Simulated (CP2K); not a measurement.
# PM3 run of C3H5Al (SMILES C=C=[CH][AlH2])

What is the energy change on altering one bond length of C3H5Al at PM3? 

The calculation is run with CP2K 2026.2.

4 further runs of the same task are left out: 1 that didn't finish, 3 set aside as unsound or not needed.

## 1. Starting point

The species is C3H5Al (9 atoms), meant as a singlet with charge 0. As SMILES, `C=C=[CH][AlH2]`. Geometry: a GFN2-xTB relaxation, a rough one for these elements and not checked as a minimum.

Bond lengths: C1–C2 1.299 Å, C2–C3 1.305 Å, C3–Al4 1.974 Å, C1–H5 1.077 Å, C1–H6 1.077 Å, C3–H7 1.088 Å, Al4–H8 1.551 Å, Al4–H9 1.551 Å. Angles: C1–C2–C3 175.5°, C2–C3–Al4 110.6°, C2–C1–H5 121.8°, C2–C1–H6 121.6°, C2–C3–H7 119.3°, Al4–C3–H7 130.1°, C3–Al4–H8 125.5°, C3–Al4–H9 119.0°, H5–C1–H6 116.5°, H8–Al4–H9 115.5°.

## 2. The energy at PM3

molecule.pdb reads:

```
HETATM    1 C    MOL A   1      -0.315   1.640  -0.931  1.00  0.00           C
HETATM    2 C    MOL A   1       0.169   0.449  -0.748  1.00  0.00           C
HETATM    3 C    MOL A   1       0.608  -0.749  -0.473  1.00  0.00           C
HETATM    4 Al   MOL A   1      -0.031  -1.331   1.302  1.00  0.00          AL
HETATM    5 H    MOL A   1      -1.260   1.800  -1.422  1.00  0.00           H
HETATM    6 H    MOL A   1       0.229   2.522  -0.636  1.00  0.00           H
HETATM    7 H    MOL A   1       1.240  -1.264  -1.194  1.00  0.00           H
HETATM    8 H    MOL A   1       0.329  -2.672   1.993  1.00  0.00           H
HETATM    9 H    MOL A   1      -0.969  -0.395   2.108  1.00  0.00           H
END
```

run.inp reads:

```
&GLOBAL
 PROJECT_NAME run
 RUN_TYPE ENERGY
 PRINT_LEVEL MEDIUM
&END GLOBAL
&FORCE_EVAL
 METHOD QS
 &DFT
  &QS
   METHOD PM3
   EPS_DEFAULT 1.0E-10
   &SE
    &COULOMB
     CUTOFF [angstrom] 50
     RC_RANGE [angstrom] 0
    &END COULOMB
    &EXCHANGE
     CUTOFF [angstrom] 50
     RC_RANGE [angstrom] 0
    &END EXCHANGE
   &END SE
  &END QS
  &POISSON
   PERIODIC NONE
   POISSON_SOLVER ANALYTIC
  &END POISSON
  &SCF
   SCF_GUESS ATOMIC
   EPS_SCF 1.0E-07
   MAX_SCF 100
   ADDED_MOS 8
   &DIAGONALIZATION
    ALGORITHM STANDARD
   &END DIAGONALIZATION
   &MIXING
    METHOD DIRECT_P_MIXING
    ALPHA 0.4
   &END MIXING
  &END SCF
  &PRINT
   &MOMENTS
    PERIODIC F
    REFERENCE COM
    MAX_MOMENT 1
   &END MOMENTS
   &MO ON
    ENERGIES T
    OCCUPATION_NUMBERS T
    NDIGITS 6
    &EACH
     QS_SCF 0
    &END EACH
    ADD_LAST NUMERIC
   &END MO
   &HIRSHFELD OFF
   &END HIRSHFELD
  &END PRINT
 &END DFT
 &SUBSYS
  &CELL
   ABC 14.5 17.2 15.5
   PERIODIC NONE
  &END CELL
  &TOPOLOGY
   COORD_FILE_NAME molecule.pdb
   COORD_FILE_FORMAT PDB
   CONN_FILE_FORMAT OFF
   &CENTER_COORDINATES
   &END CENTER_COORDINATES
  &END TOPOLOGY
 &END SUBSYS
&END FORCE_EVAL
```

On the command line:

```sh
$ OMP_NUM_THREADS=1 cp2k.psmp -i run.inp > run.out 2>&1
```

Standard output:

```text
CP2K| version string:                                       CP2K version 2026.2
[...]
 GLOBAL| Method name                                                        CP2K
[...]
 GLOBAL| Run type                                                         ENERGY
[...]
                             - Atoms:                                          9
[...]
                             - Spherical basis functions:                     21
[...]
 Number of electrons:                                                         20
[...]
     1 P_Mix/Diag. 0.40E+00    0.0     0.78321454       -12.1402182979 -1.21E+01
[...]
    23 DIIS/Diag.  0.46E-07    0.0     0.00000009       -17.5678992529 -2.13E-14
  *** SCF run converged in    23 steps ***
  Core-core repulsion energy [eV]:                            952.09992519039452
  Core Hamiltonian energy [eV]:                              -707.40353960615062
  Two-electron integral energy [eV]:                        -1445.48647141847027
  Electronic energy [eV]:                                   -1430.14677531538587
  Total energy [eV]:                                         -478.04685012499124
  Atomic reference energy [eV]:                               482.89638683226030
  Heat of formation [kcal/mol]:                               111.83298206103468
[...]
 SE_DIPOLE| Moment [Debye]         -0.05540640      -0.40899499       0.46629941
 SE_DIPOLE| Derivative [a.u.]       0.00000000       0.00000000       0.00000000
 ENERGY| Total FORCE_EVAL ( QS ) energy [hartree]            -17.567899252937512
[...]
```

Run time: 0.47 s. Hardware: 1 thread of Arm Neoverse N1, shared host; peak memory 0.14 GiB.

## 3. The distorted shape

molecule.pdb reads:

```
HETATM    1 C    MOL A   1      -0.468   2.060  -1.027  1.00  0.00           C
HETATM    2 C    MOL A   1       0.015   0.868  -0.844  1.00  0.00           C
HETATM    3 C    MOL A   1       0.608  -0.749  -0.473  1.00  0.00           C
HETATM    4 Al   MOL A   1      -0.031  -1.331   1.302  1.00  0.00          AL
HETATM    5 H    MOL A   1      -1.414   2.219  -1.518  1.00  0.00           H
HETATM    6 H    MOL A   1       0.075   2.941  -0.732  1.00  0.00           H
HETATM    7 H    MOL A   1       1.240  -1.264  -1.194  1.00  0.00           H
HETATM    8 H    MOL A   1       0.329  -2.672   1.993  1.00  0.00           H
HETATM    9 H    MOL A   1      -0.969  -0.395   2.108  1.00  0.00           H
END
```

calc.inp reads:

```
&FORCE_EVAL
   METHOD QUICKSTEP
   &DFT
      CHARGE 0
      MULTIPLICITY 1
      &QS
         METHOD PM3
         EPS_DEFAULT 1.0E-10
         &SE
            &COULOMB
               CUTOFF [angstrom] 50
               RC_RANGE [angstrom] 0
            &END
            &EXCHANGE
               CUTOFF [angstrom] 50
               RC_RANGE [angstrom] 0
            &END
         &END
      &END
      &POISSON
         PERIODIC NONE
         POISSON_SOLVER ANALYTIC
      &END
      &SCF
         SCF_GUESS ATOMIC
         EPS_SCF 1.0E-07
         MAX_SCF 100
         ADDED_MOS 8
         &DIAGONALIZATION
            ALGORITHM STANDARD
         &END
         &MIXING
            METHOD DIRECT_P_MIXING
            ALPHA 0.4
         &END
      &END
      &PRINT
         &MOMENTS
            PERIODIC F
            REFERENCE COM
            MAX_MOMENT 1
         &END
         &MO ON
            ENERGIES T
            OCCUPATION_NUMBERS T
            NDIGITS 6
            &EACH
               QS_SCF 0
            &END
            ADD_LAST NUMERIC
         &END
         &HIRSHFELD OFF
         &END
      &END
   &END
   &SUBSYS
      &CELL
         ABC [angstrom] 14.7 17.6 15.6
         PERIODIC NONE
      &END
      &TOPOLOGY
         COORD_FILE_NAME molecule.pdb
         COORD_FILE_FORMAT PDB
         CONN_FILE_FORMAT OFF
         &CENTER_COORDINATES
         &END
      &END
   &END
&END

&GLOBAL
   PROJECT calc
   RUN_TYPE ENERGY
   PRINT_LEVEL MEDIUM
&END
```

On the command line:

```sh
$ OMP_NUM_THREADS=1 cp2k.psmp -i calc.inp -o calc.out
```

Standard output:

```text
CP2K| version string:                                       CP2K version 2026.2
[...]
 GLOBAL| Method name                                                        CP2K
[...]
 GLOBAL| Run type                                                         ENERGY
[...]
                             - Atoms:                                          9
[...]
                             - Spherical basis functions:                     21
[...]
 Number of electrons:                                                         20
[...]
     1 P_Mix/Diag. 0.40E+00    0.0     0.85698740       -12.3362859909 -1.23E+01
[...]
    25 DIIS/Diag.  0.24E-07    0.0     0.00000001       -17.4241766596 -1.78E-14
  *** SCF run converged in    25 steps ***
  Core-core repulsion energy [eV]:                            893.27017713599912
  Core Hamiltonian energy [eV]:                              -698.19345223485448
  Two-electron integral energy [eV]:                        -1338.42536874184725
  Electronic energy [eV]:                                   -1367.40613660577787
  Total energy [eV]:                                         -474.13595946977892
  Atomic reference energy [eV]:                               482.89638683226030
  Heat of formation [kcal/mol]:                               202.02027022640652
[...]
 SE_DIPOLE| Moment [Debye]         -0.07383465      -2.75331477       2.69859418
 SE_DIPOLE| Derivative [a.u.]       0.00000000       0.00000000       0.00000000
 ENERGY| Total FORCE_EVAL ( QS ) energy [hartree]            -17.424176659635076
[...]
```

It took 0.48 s on 1 thread of Arm Neoverse N1, shared host; peak memory 0.14 GiB.

## 4. Results

At PM3:

| quantity | value |
| --- | --- |
| first shape: total energy | -17.56790 Eh |
| first shape: dipole moment | 0.62 D |
| first shape: HOMO energy | -9.53 eV |
| first shape: LUMO energy | -2.24 eV |
| first shape: HOMO–LUMO gap | 7.29 eV |
| first shape: heat of formation | 111.8 kcal/mol |
| distorted shape: total energy | -17.42418 Eh |
| distorted shape: dipole moment | 3.86 D |
| distorted shape: HOMO energy | -8.61 eV |
| distorted shape: LUMO energy | -2.38 eV |
| distorted shape: HOMO–LUMO gap | 6.22 eV |
| distorted shape: heat of formation | 202.0 kcal/mol |
| energy change with the C2–C3 bond stretched from 1.305 to 1.762 Å | 3.911 eV |

With the C2–C3 bond stretched from 1.305 to 1.762 Å the energy rises by 3.91 eV (377 kJ/mol). The first shape isn't relaxed at this level, so the change isn't measured from a minimum.
